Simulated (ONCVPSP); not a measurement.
# An ONCV potential for Pb, from input to tests

Task: generate the file, and judge it by its errors in other configurations, its logarithmic derivatives, its ghosts and its cutoff.

Method: ONCVPSP 4.0.1, LDA (Perdew-Wang 92), scalar-relativistic.

## (1) Settings

Typed settings, in words:

* element: lead (Pb, Z = 82)
* type: optimised norm-conserving Vanderbilt (ONCV)
* frozen core: [Xe] 4f14
* valence charge: 14
* reference configuration: 5d10 6s2 6p2
* partial waves: 6s: rc 1.85 bohr, ncon 4, nbas 7, qcut 3.2 1/bohr, 2 projectors, debl 0.9 Ha; 6p: rc 2.60 bohr, ncon 4, nbas 8, qcut 2.8 1/bohr, 2 projectors, debl 1.4 Ha; 5d: rc 1.55 bohr, ncon 4, nbas 9, qcut 8 1/bohr, 2 projectors, debl 1.4 Ha
* local potential: polynomial inside 0.95 bohr (lpopt 1, dvloc0 0 Ha)
* core correction: polynomial model core, fcfact 0.35

The outer shells as boxes (Hund's rule for the drawing; the calculation is spin-unpolarised):

```
[Xe] core
4f [↑↓][↑↓][↑↓][↑↓][↑↓][↑↓][↑↓]
5d [↑↓][↑↓][↑↓][↑↓][↑↓]
6s [↑↓]
6p [↑ ][↑ ][  ]
```

## (2) The generation run

Pb.dat

```
# ATOM AND REFERENCE CONFIGURATION
# atsym  z   nc   nv     iexc    psfile
  Pb 82.00   12    3  -001012      upf
#
#   n    l    f
    1    0    2.00
    2    0    2.00
    2    1    6.00
    3    0    2.00
    3    1    6.00
    3    2   10.00
    4    0    2.00
    4    1    6.00
    4    2   10.00
    4    3   14.00
    5    0    2.00
    5    1    6.00
    5    2   10.00
    6    0    2.00
    6    1    2.00
#
# PSEUDOPOTENTIAL AND OPTIMIZATION
# lmax
    2
#
#   l,   rc,      ep,       ncon, nbas, qcut
    0    1.85    0.00    4    7    3.20
    1    2.60    0.00    4    8    2.80
    2    1.55    0.00    4    9    8.00
#
# LOCAL POTENTIAL
# lloc, lpopt,  rc(5),   dvloc0
    4    1    0.95    0.00
#
# VANDERBILT-KLEINMAN-BYLANDER PROJECTORs
# l, nproj, debl
    0    2    0.90
    1    2    1.40
    2    2    1.40
#
# MODEL CORE CHARGE
# icmod, fcfact, rcfact
    1    0.35    0.00
#
# LOG DERIVATIVE ANALYSIS
# epsh1, epsh2, depsh
   -2.00    5.00    0.02
#
# OUTPUT GRID
# rlmax, drl
    6.00    0.01
#
# TEST CONFIGURATIONS
# ncnf
    4
# nvcnf
#   n    l    f
    3
    5    2   10.00
    6    0    2.00
    6    1    1.00
#
    3
    5    2   10.00
    6    0    2.00
    6    1    0.00
#
    3
    5    2   10.00
    6    0    1.00
    6    1    0.00
#
    3
    5    2   10.00
    6    0    2.00
    6    1    1.50
#
```

Command:

```bash
oncvpsp.x < Pb.dat > Pb.out
```

Output in Pb.out (without the consistency checks and plot data):

```text
ONCVPSP  (Optimized Norm-Conservinng Vanderbilt PSeudopotential)
scalar-relativistic version 4.0.1

#   n    l    f        energy (Ha)
    1    0    2.00    -3.2364878E+03
    2    0    2.00    -5.7892785E+02
    2    1    6.00    -4.9669971E+02
    3    0    2.00    -1.3895929E+02
    3    1    6.00    -1.1538965E+02
    3    2   10.00    -9.1331362E+01
    4    0    2.00    -3.1432531E+01
    4    1    6.00    -2.3707765E+01
    4    2   10.00    -1.4771121E+01
    4    3   14.00    -4.8970107E+00
    5    0    2.00    -5.3075802E+00
    5    1    6.00    -3.1590578E+00
    5    2   10.00    -7.8250508E-01
    6    0    2.00    -4.5280002E-01
    6    1    2.00    -1.3614640E-01

Reference configufation results
  iterations    22
  all-electron total energy (Ha)   -2.08706931D+04

Begin loop to  construct optimized pseudo wave functions
and semi-local pseudopoentials for all angular momenta

   Wellstate for l =  0  n =  7
     eigenvalue =   0.4472
     asymptotic potential =   0.9472
     half-point radius =  4.5583

Calculating optimized projector #   1

 for l=   0

    Fraction of norm inside rc  0.305388
    Optimizing pswf for qcut=   3.20 a_B^-1,  ecut=   5.11 Ha
    Residual kinetic energy error=  4.52D-03 Ha

    Energy error per electron        Cutoff
         Ha          eV             Ha
         0.01000     0.27211        4.43
         0.00100     0.02721       10.01
         0.00010     0.00272       22.10
         0.00001     0.00027       27.30

Calculating optimized projector #   2

 for l=   0

    Fraction of norm inside rc  0.133940
    Optimizing pswf for qcut=   3.20 a_B^-1,  ecut=   5.11 Ha
    Residual kinetic energy error=  6.84D-03 Ha

    Energy error per electron        Cutoff
         Ha          eV             Ha
         0.01000     0.27211        4.73
         0.00100     0.02721       23.75
         0.00010     0.00272       46.75
         0.00001     0.00027       53.74

   Wellstate for l =  1  n =  8
     eigenvalue =   1.2639
     asymptotic potential =   1.7639
     half-point radius =  5.6050

Calculating optimized projector #   1

 for l=   1

    Fraction of norm inside rc  0.319110
    Optimizing pswf for qcut=   2.80 a_B^-1,  ecut=   3.93 Ha
    Residual kinetic energy error=  1.31D-03 Ha

    Energy error per electron        Cutoff
         Ha          eV             Ha
         0.01000     0.27211        1.15
         0.00100     0.02721        4.27
         0.00010     0.00272       24.84
         0.00001     0.00027       30.47

Calculating optimized projector #   2

 for l=   1

    Fraction of norm inside rc  0.137264
    Optimizing pswf for qcut=   2.80 a_B^-1,  ecut=   3.93 Ha
    Residual kinetic energy error=  1.03D-02 Ha

    Energy error per electron        Cutoff
         Ha          eV             Ha
         0.01000     0.27211        3.81
         0.00100     0.02721        8.39
         0.00010     0.00272       19.20
         0.00001     0.00027       30.47

   Wellstate for l =  2  n =  6
     eigenvalue =   0.6175
     asymptotic potential =   1.1175
     half-point radius =  3.6687

Calculating optimized projector #   1

 for l=   2

    Fraction of norm inside rc  0.735888
    Optimizing pswf for qcut=   8.00 a_B^-1,  ecut=  32.03 Ha
    Residual kinetic energy error=  1.30D-05 Ha

    Energy error per electron        Cutoff
         Ha          eV             Ha
         0.01000     0.27211       19.93
         0.00100     0.02721       24.83
         0.00010     0.00272       28.93
         0.00001     0.00027       33.81

Calculating optimized projector #   2

 for l=   2

    Fraction of norm inside rc  0.091612
    Optimizing pswf for qcut=   8.00 a_B^-1,  ecut=  32.03 Ha
    Residual kinetic energy error=  4.78D-06 Ha

    Energy error per electron        Cutoff
         Ha          eV             Ha
         0.01000     0.27211       17.29
         0.00100     0.02721       22.84
         0.00010     0.00272       27.27
         0.00001     0.00027       30.92

Construct Vanderbilt / Kleinmman-Bylander projectors

B matrix Hermiticity error, ll=   0
   1   2    7.0151E-05

  Orthonormal projector coefficients  1.5045E+01  2.8023E+00

B matrix Hermiticity error, ll=   1
   1   2   -6.8778E-05

  Orthonormal projector coefficients  7.3571E+00  6.6458E-01

B matrix Hermiticity error, ll=   2
   1   2    2.1692E-04

  Orthonormal projector coefficients  7.1601E+00  1.0346E+00

Model core correction analysis
  based on d2Exc/dn_idn_j

d2excae - all-electron derivatives

   -1.818559D-02   -8.296910D-03   -3.093461D-03
   -8.296619D-03   -1.511213D-02   -7.689023D-03
   -3.093417D-03   -7.689484D-03   -4.487323D-03

d2excps - pseudofunction derivatives with no core correction

   -2.975291D-02   -1.063948D-02   -3.914939D-03
   -1.063926D-02   -1.624221D-02   -8.116525D-03
   -3.914942D-03   -8.117037D-03   -4.592382D-03

rms 2nd derivative error    4.052185E-03

Polynomial model core charge

d2excps - pseudofunction derivatives with core correction

   -1.964508D-02   -9.079153D-03   -3.435037D-03
   -9.078869D-03   -1.535318D-02   -7.803258D-03
   -3.435003D-03   -7.803721D-03   -4.470207D-03

rms 2nd derivative error    6.387309E-04

Pseudoatom total energy  -60.790166

Diagnostic tests using Vanderbilt-Kleinman-Bylander pseudopotentials
  1 or more projectors used as specified by nproj input data

   l    rcore       rmatch      e in        delta e   norm test  slope test

   0   1.8599165   1.9163876  -0.4528000  -0.0000017   1.0000510   0.9999830
   0   1.8599165   1.9163876   0.4472000   0.0000049   1.0002180   1.0002180

   1   2.6000421   2.6789850  -0.1361464  -0.0000001   1.0000236   1.0000793
   1   2.6000421   2.6789850   1.2638536   0.0000013   1.0001962   1.0001962

   2   1.5543687   1.6015627  -0.7825051  -0.0000018   1.0001591   1.0001826
   2   1.5543687   1.6015627   0.6174949   0.0000147   1.0003876   1.0003876

 Testing for bound ghosts
   n   l    E NL Schr. Eq   E Basis Diag.   E Cutoff

       0                       -7.268978     53.84  WARNING - GHOST(-)
   1   0       -0.452802       -0.448710     53.84

       1                       -3.539246     44.52  WARNING - GHOST(-)
   2   1       -0.136147       -0.132135     44.52

   3   2       -0.782507       -0.782057    183.63

 Testing for highly-localized positive-energy ghosts
       l    <radius>/rc     E Basis Diag.   E Cutoff

Test configuration 0

   n   l     f        eae           eps        diff
   1   0  2.0000-3236.48776707
   2   0  2.0000 -578.92785284
   2   1  6.0000 -496.69971078
   3   0  2.0000 -138.95929374
   3   1  6.0000 -115.38964964
   3   2 10.0000  -91.33136232
   4   0  2.0000  -31.43253059
   4   1  6.0000  -23.70776519
   4   2 10.0000  -14.77112071
   4   3 14.0000   -4.89701066
   5   0  2.0000   -5.30758017
   5   1  6.0000   -3.15905785
   5   2 10.0000   -0.78250508   -0.78250686   -1.78D-06
   6   0  2.0000   -0.45280002   -0.45280168   -1.66D-06
   6   1  2.0000   -0.13614640   -0.13614650   -9.80D-08

    Total energies and differences
      AE_ref= -2.08706931D+04  AE_tst= -2.08706931D+04  dif=  0.00D+00
      PS_ref= -6.07901658D+01  PS_tst= -6.07901658D+01  dif=  3.55D-14
      PSP excitation error= -3.55D-14

Test configuration 1

   n   l     f        eae           eps        diff
   1   0  2.0000-3236.77491677
   2   0  2.0000 -579.21402321
   2   1  6.0000 -496.98596835
   3   0  2.0000 -139.24529881
   3   1  6.0000 -115.67566492
   3   2 10.0000  -91.61732628
   4   0  2.0000  -31.71845747
   4   1  6.0000  -23.99368382
   4   2 10.0000  -15.05701080
   4   3 14.0000   -5.18287693
   5   0  2.0000   -5.59324433
   5   1  6.0000   -3.44475918
   5   2 10.0000   -1.06683646   -1.06611156    7.25D-04
   6   0  2.0000   -0.71987218   -0.72001762   -1.45D-04
   6   1  1.0000   -0.37289727   -0.37301724   -1.20D-04

    Total energies and differences
      AE_ref= -2.08706931D+04  AE_tst= -2.08704422D+04  dif=  2.51D-01
      PS_ref= -6.07901658D+01  PS_tst= -6.05391393D+01  dif=  2.51D-01
      PSP excitation error= -1.56D-04

Test configuration 2

   n   l     f        eae           eps        diff
   1   0  2.0000-3237.11420333
   2   0  2.0000 -579.55133011
   2   1  6.0000 -497.32344272
   3   0  2.0000 -139.58218479
   3   1  6.0000 -116.01256852
   3   2 10.0000  -91.95414359
   4   0  2.0000  -32.05508635
   4   1  6.0000  -24.33028113
   4   2 10.0000  -15.39353694
   4   3 14.0000   -5.51932793
   5   0  2.0000   -5.92889174
   5   1  6.0000   -3.78023001
   5   2 10.0000   -1.39918922   -1.39747229    1.72D-03
   6   0  2.0000   -1.02435115   -1.02494316   -5.92D-04

    Total energies and differences
      AE_ref= -2.08706931D+04  AE_tst= -2.08699367D+04  dif=  7.56D-01
      PS_ref= -6.07901658D+01  PS_tst= -6.00330746D+01  dif=  7.57D-01
      PSP excitation error= -6.95D-04

Test configuration 3

   n   l     f        eae           eps        diff
   1   0  2.0000-3237.55994739
   2   0  2.0000 -579.99290269
   2   1  6.0000 -497.76513410
   3   0  2.0000 -140.02357620
   3   1  6.0000 -116.45395805
   3   2 10.0000  -92.39531687
   4   0  2.0000  -32.49614019
   4   1  6.0000  -24.77123174
   4   2 10.0000  -15.83429160
   4   3 14.0000   -5.95989602
   5   0  2.0000   -6.36700220
   5   1  6.0000   -4.21710580
   5   2 10.0000   -1.82614088   -1.82297398    3.17D-03
   6   0  1.0000   -1.39575796   -1.39704664   -1.29D-03

    Total energies and differences
      AE_ref= -2.08706931D+04  AE_tst= -2.08687285D+04  dif=  1.96D+00
      PS_ref= -6.07901658D+01  PS_tst= -5.88235766D+01  dif=  1.97D+00
      PSP excitation error= -2.06D-03

Test configuration 4

   n   l     f        eae           eps        diff
   1   0  2.0000-3236.62363739
   2   0  2.0000 -579.06334999
   2   1  6.0000 -496.83524210
   3   0  2.0000 -139.09473532
   3   1  6.0000 -115.52509541
   3   2 10.0000  -91.46678698
   4   0  2.0000  -31.56795120
   4   1  6.0000  -23.84318404
   4   2 10.0000  -14.90652994
   4   3 14.0000   -5.03241330
   5   0  2.0000   -5.44294234
   5   1  6.0000   -3.29445704
   5   2 10.0000   -0.91741385   -0.91709914    3.15D-04
   6   0  2.0000   -0.58043790   -0.58048374   -4.58D-05
   6   1  1.5000   -0.24922458   -0.24925936   -3.48D-05

    Total energies and differences
      AE_ref= -2.08706931D+04  AE_tst= -2.08705973D+04  dif=  9.58D-02
      PS_ref= -6.07901658D+01  PS_tst= -6.06943209D+01  dif=  9.58D-02
      PSP excitation error= -4.90D-05
```

It took 5.1 s on 1 thread, shared host.

All-electron and pseudo partial waves u(r) = r·R(r), from the program's wave files:

| r (bohr) | 6p AE | 6p PS |
| --- | --- | --- |
| 0.130 | -0.1131 | 0.0031 |
| 0.260 | 0.1229 | 0.0120 |
| 0.390 | 0.1187 | 0.0258 |
| 0.520 | -0.0719 | 0.0439 |
| 0.650 | -0.2192 | 0.0669 |
| 0.780 | -0.2616 | 0.0955 |
| 0.910 | -0.2187 | 0.1302 |
| 1.040 | -0.1259 | 0.1701 |
| 1.170 | -0.0122 | 0.2133 |
| 1.300 | 0.1036 | 0.2579 |
| 1.430 | 0.2110 | 0.3028 |
| 1.560 | 0.3052 | 0.3487 |
| 1.690 | 0.3844 | 0.3960 |
| 1.820 | 0.4488 | 0.4442 |
| 1.950 | 0.4995 | 0.4905 |
| 2.080 | 0.5379 | 0.5311 |
| 2.210 | 0.5657 | 0.5625 |
| 2.340 | 0.5843 | 0.5835 |
| 2.470 | 0.5952 | 0.5951 |
| 2.600 | 0.5996 | 0.5996 |
| 2.730 | 0.5987 | 0.5987 |
| 2.860 | 0.5934 | 0.5934 |
| 2.990 | 0.5846 | 0.5846 |
| 3.120 | 0.5729 | 0.5729 |
| 3.250 | 0.5590 | 0.5590 |
| 3.380 | 0.5434 | 0.5434 |

Densities times 4π (e/bohr³); a dash where the program caps the true core:

| r (bohr) | pseudo valence | true core | model core |
| --- | --- | --- | --- |
| 0.130 | 0.04747 | – | 34.18 |
| 0.390 | 2.46 | – | 32.18 |
| 0.650 | 8.47 | – | 24.72 |
| 0.910 | 10.31 | 18.52 | 13.79 |
| 1.170 | 7.095 | 5.251 | 5.094 |
| 1.430 | 3.808 | 1.329 | 1.329 |
| 1.690 | 1.995 | 0.3169 | 0.3169 |
| 1.950 | 1.097 | 0.07405 | 0.07405 |
| 2.210 | 0.6395 | 0.01723 | 0.01723 |
| 2.470 | 0.3897 | 0.004027 | 0.004027 |
| 2.730 | 0.2455 | 0.0009464 | 0.0009464 |
| 2.990 | 0.159 | 0.0002242 | 0.0002242 |
| 3.250 | 0.1053 | 5.353e-05 | 5.353e-05 |

## (3) The configuration tests of the same run

Excitation and ionisation energies from 5d10 6s2 6p2, with the error of the potential.

```tsv
valence configuration	charge	ΔE all-electron (eV)	error AE − PS (meV)
5d10 6s2 6p1	+1	6.827	-4.2
5d10 6s2 6p0	+2	20.583	-19
5d10 6s1 6p0	+3	53.458	-56
5d10 6s2 6p1.5	+0.5	2.607	-1.3
```

## (4) Logarithmic derivatives

Taken from the files of the generation run. The phase is arctan(r·R′/R) of the radial function R, unwrapped, with energies in Ha. A pole is an energy at which the radial function vanishes at the test radius. The pseudo phase is shifted by a multiple of π to meet the all-electron one at the reference energy. Levels narrower than the energy grid can be missing from the poles. The last column is the largest difference on the grid between −0.5 and +0.5 Ha.

| channel | radius (bohr) | reference (Ha) | poles AE | poles PS | window around the reference with phases within 0.05 rad (Ha) | largest difference near zero (rad) |
| --- | --- | --- | --- | --- | --- | --- |
| s | 1.88 | -0.45 | 2.51 | 2.31, 3.51 | below 2.6 | 0.000 |
| p | 2.63 | -0.14 | 1.02 | 1.02, 4.34 | below 2.5 | 0.000 |
| d | 1.57 | -0.78 | 0.52 | 0.52 | the whole range | 0.000 |

Phases (rad) along the scan:

| E (Ha) | p AE | p PS | s AE | s PS |
| --- | --- | --- | --- | --- |
| -1.98 | 1.301 | 1.300 | 1.010 | 1.007 |
| -1.62 | 1.252 | 1.251 | 0.848 | 0.846 |
| -1.26 | 1.170 | 1.169 | 0.559 | 0.557 |
| -0.90 | 1.004 | 1.002 | 0.050 | 0.049 |
| -0.54 | 0.523 | 0.522 | -0.551 | -0.551 |
| -0.18 | -0.664 | -0.664 | -0.951 | -0.951 |
| 0.18 | -1.244 | -1.244 | -1.171 | -1.171 |
| 0.54 | -1.441 | -1.441 | -1.300 | -1.300 |
| 0.90 | -1.544 | -1.544 | -1.385 | -1.385 |
| 1.26 | -1.619 | -1.619 | -1.444 | -1.445 |
| 1.62 | -1.692 | -1.692 | -1.489 | -1.492 |
| 1.98 | -1.788 | -1.791 | -1.526 | -1.532 |
| 2.34 | -1.977 | -1.998 | -1.557 | -1.575 |
| 2.70 | -2.625 | -2.859 | -1.585 | -1.668 |
| 3.06 | -3.980 | -4.183 | -1.612 | -4.582 |
| 3.42 | -4.383 | -4.485 | -1.639 | -4.701 |
| 3.78 | -4.519 | -4.601 | -1.667 | -4.738 |
| 4.14 | -4.588 | -4.675 | -1.698 | -4.764 |
| 4.50 | -4.632 | -4.747 | -1.735 | -4.788 |
| 4.86 | -4.664 | -4.865 | -1.782 | -4.811 |

## (5) Convergence and ghost test

Read off the output, the cutoffs (Ha) at which the residual kinetic energy of the hardest occupied pseudo-wave falls to 1 and 0.1 mHa per electron: 25 Ha and 29 Ha.

The program's own ghost test: GHOST(-) flagged for s at -197.8 eV, p at -96.3 eV; no localised positive-energy state flagged.

Cutoff (Ha) at which the first wave of each channel reaches a given error (Ha per electron):

| error | s | p | d |
| --- | --- | --- | --- |
| 1.0e-02 | 4.4 | 1.2 | 19.9 |
| 3.2e-03 | 5.5 | 2.5 | 22.6 |
| 1.0e-03 | 10.0 | 4.3 | 24.8 |
| 3.2e-04 | 14.2 | 11.4 | 26.9 |
| 1.0e-04 | 22.1 | 24.8 | 28.9 |
| 3.2e-05 | 25.0 | 28.4 | 30.7 |
| 1.0e-05 | 27.3 | 30.5 | 33.8 |

## (6) Summary of results

| quantity | value |
| --- | --- |
| cutoffs for 1 and 0.1 mHa per electron, occupied waves | 25 Ha and 29 Ha |
| bound ghosts | s at -197.80 eV, p at -96.31 eV |
| GHOST(+) flags | none at low energy |
| largest test error (AE − PS) | -56 meV, for 5d10 6s1 6p0 |
| largest phase difference near zero energy, channels read | 0.000 rad |
| rms error of d²Exc/dn², without and with the model core | 4.05 and 0.64 mHa |

It has a bound ghost (s, p), a state that the atom doesn't have, and that rules the file out. The worst unpolarised test, 5d10 6s1 6p0, is off by 56 meV on 53.5 eV; by total energies transferability rates as fair. That test lies far up in energy; among those under 40 eV, nearer to bonding, the largest error is 19 meV. By its cutoff, 25 Ha for the looser tolerance, it is of middling hardness. At the looser tolerance the 5d wave is the slowest; 6s needs 10 Ha. Near zero energy the phases of the channels with partial waves agree within 0.001 rad. All of this concerns the isolated atom, not yet a solid.
